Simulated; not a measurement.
Predict the output of the script below (unnamed code's Python interface).

Script `freq_c3h4asf.py`:
```python
'''Vibrations of C3H4AsF.'''

import dft as az
from ase import Atoms
from ase.thermochemistry import IdealGasThermo
import numpy as np


def main() -> None:
    system = (
        az.Crystal.molecule()
        .atom('C', (-1.245, -0.7644, 0.1219))
        .atom('As', (0.4195, -0.8274, 1.0712))
        .atom('C', (1.2693, 0.328, -0.1991))
        .atom('C', (1.9275, 1.0608, -0.9793))
        .atom('F', (2.4647, 1.843, -1.8673))
        .atom('H', (-1.2184, -1.2638, -0.846))
        .atom('H', (-1.521, 0.3423, -0.0972))
        .atom('H', (-2.0533, -1.1508, 0.7294))
        .atom('H', (0.0452, 0.3861, 2.0495))
    )

    calculation = system.calculation()
    calculation = calculation.basis(gaussian='def2-SVP')
    calculation = calculation.functional('hf')
    symbols = [site.symbol for site in system.cartesian_sites]
    start = np.array([site.position_ang for site in system.cartesian_sites], dtype=float)
    def progress(event):
        if event['event'] == 'relax_step':
            row = event['data']
            print(f'step {row["step"]:3d}  E = {row["lagrangian_ev"]:.6f} eV  max force {row["allowed_force_max_ev_ang"]:.4f} eV/A')


    report = calculation.relax(force_tolerance=0.003).session().plan().execute(on_event=progress).report
    end = np.array(report['positions_ang'])

    print('bond        before    after (A)')
    for i, j in [(0, 1), (0, 5), (0, 6), (0, 7), (1, 2), (1, 8), (2, 3), (3, 4)]:
        d0, d1 = (np.linalg.norm(xyz[i] - xyz[j]) for xyz in (start, end))
        print(f'{symbols[i]}{i}-{symbols[j]}{j}'.ljust(10), f'{d0:8.4f} {d1:8.4f}')
    for i, j, k in [(1, 0, 5), (1, 0, 6), (1, 0, 7), (5, 0, 6), (5, 0, 7), (6, 0, 7), (0, 1, 2), (0, 1, 8)]:
        u, v = end[i] - end[j], end[k] - end[j]
        print(f'angle {symbols[i]}{i}-{symbols[j]}{j}-{symbols[k]}{k}: {np.degrees(np.arccos(np.clip(u @ v / np.linalg.norm(u) / np.linalg.norm(v), -1, 1))):.2f} deg')

    # frequencies need a stationary point, so they are taken at the relaxed geometry
    minimum = az.Crystal.molecule()
    for symbol, xyz in zip(symbols, end):
        minimum = minimum.atom(symbol, xyz.tolist())
    vibrating = (
        minimum.calculation()
        .basis(gaussian='def2-SVP')
        .functional('hf')
        .phonons(temperatures=(298.15, 498.15, 100))
    )
    vib = vibrating.run().report['vibrations']
    sums = vib['harmonic_sums']
    modes = [m['omega_inv_cm'] for m in sums['modes_at_gamma'] if m['rigid_motion'] == 'no']
    print('frequencies (1/cm):', ' '.join(f'{w:.0f}' for w in modes))
    print('imaginary modes:', sum(w < 0 for w in modes), ' zero-point energy:', round(sums['zero_point_energy_ev'], 4), 'eV')
    # rigid rotor and ideal gas, symmetry number taken as one
    gas = IdealGasThermo(vib_energies=[w / 8065.544 for w in modes if w > 0], geometry='linear' if len(modes) == 3 * len(symbols) - 5 else 'nonlinear',
                         atoms=Atoms(symbols, positions=end), symmetrynumber=1, spin=0.0)
    print(f'H(298 K) - E = {gas.get_enthalpy(298.15, verbose=False):.4f} eV')
    print(f'S(298 K, 1 bar) = {96485.33 * gas.get_entropy(298.15, 1e5, verbose=False):.1f} J/(mol K) with symmetry number 1')


if __name__ == '__main__':
    main()
```

```console
$ python freq_c3h4asf.py
step   1  E = -66640.663720 eV  max force 4.2198 eV/A
step   2  E = -66641.188778 eV  max force 1.4082 eV/A
step   3  E = -66641.233474 eV  max force 0.6838 eV/A
step   4  E = -66641.253606 eV  max force 0.0561 eV/A
step   5  E = -66641.254368 eV  max force 0.0203 eV/A
step   6  E = -66641.254425 eV  max force 0.0211 eV/A
step   7  E = -66641.254446 eV  max force 0.0064 eV/A
step   8  E = -66641.254452 eV  max force 0.0007 eV/A
bond        before    after (A)
C0-As1       1.9172   1.9653
C0-H5        1.0895   1.0893
C0-H6        1.1614   1.0877
C0-H7        1.0825   1.0904
As1-C2       1.9159   1.9071
As1-H8       1.6030   1.5094
C2-C3        1.2566   1.1886
C3-F4        1.2996   1.2629
angle As1-C0-H5: 108.70 deg
angle As1-C0-H6: 112.05 deg
angle As1-C0-H7: 108.40 deg
angle H5-C0-H6: 109.45 deg
angle H5-C0-H7: 108.55 deg
angle H6-C0-H7: 109.62 deg
angle C0-As1-C2: 98.57 deg
angle C0-As1-H8: 97.01 deg
frequencies (1/cm): 109 158 204 301 420 529 556 618 716 882 940 1031 1270 1407 1563 1570 2337 2566 3193 3296 3317
imaginary modes: 0  zero-point energy: 1.6727 eV
H(298 K) - E = 1.8686 eV
S(298 K, 1 bar) = 337.4 J/(mol K) with symmetry number 1
```

Notes:
- Total energies depend on the basis set; only differences at equal settings carry meaning.
- The frequencies are harmonic and unscaled, in a modest basis. The result belongs to the one conformer reached from this start, and soft torsions count as harmonic oscillators.
- The entropy takes a symmetry number of 1; a symmetric molecule's is lower by R ln(sigma).
- It ran for 85 s on 1 thread of AMD EPYC 9R45 (Zen 5), on a shared host, peak memory 0.36 GiB.

(A comment or docstring line of the script was reworded after the run, the code is as it ran; lines on the test bed's own set-up are left out of the output.)
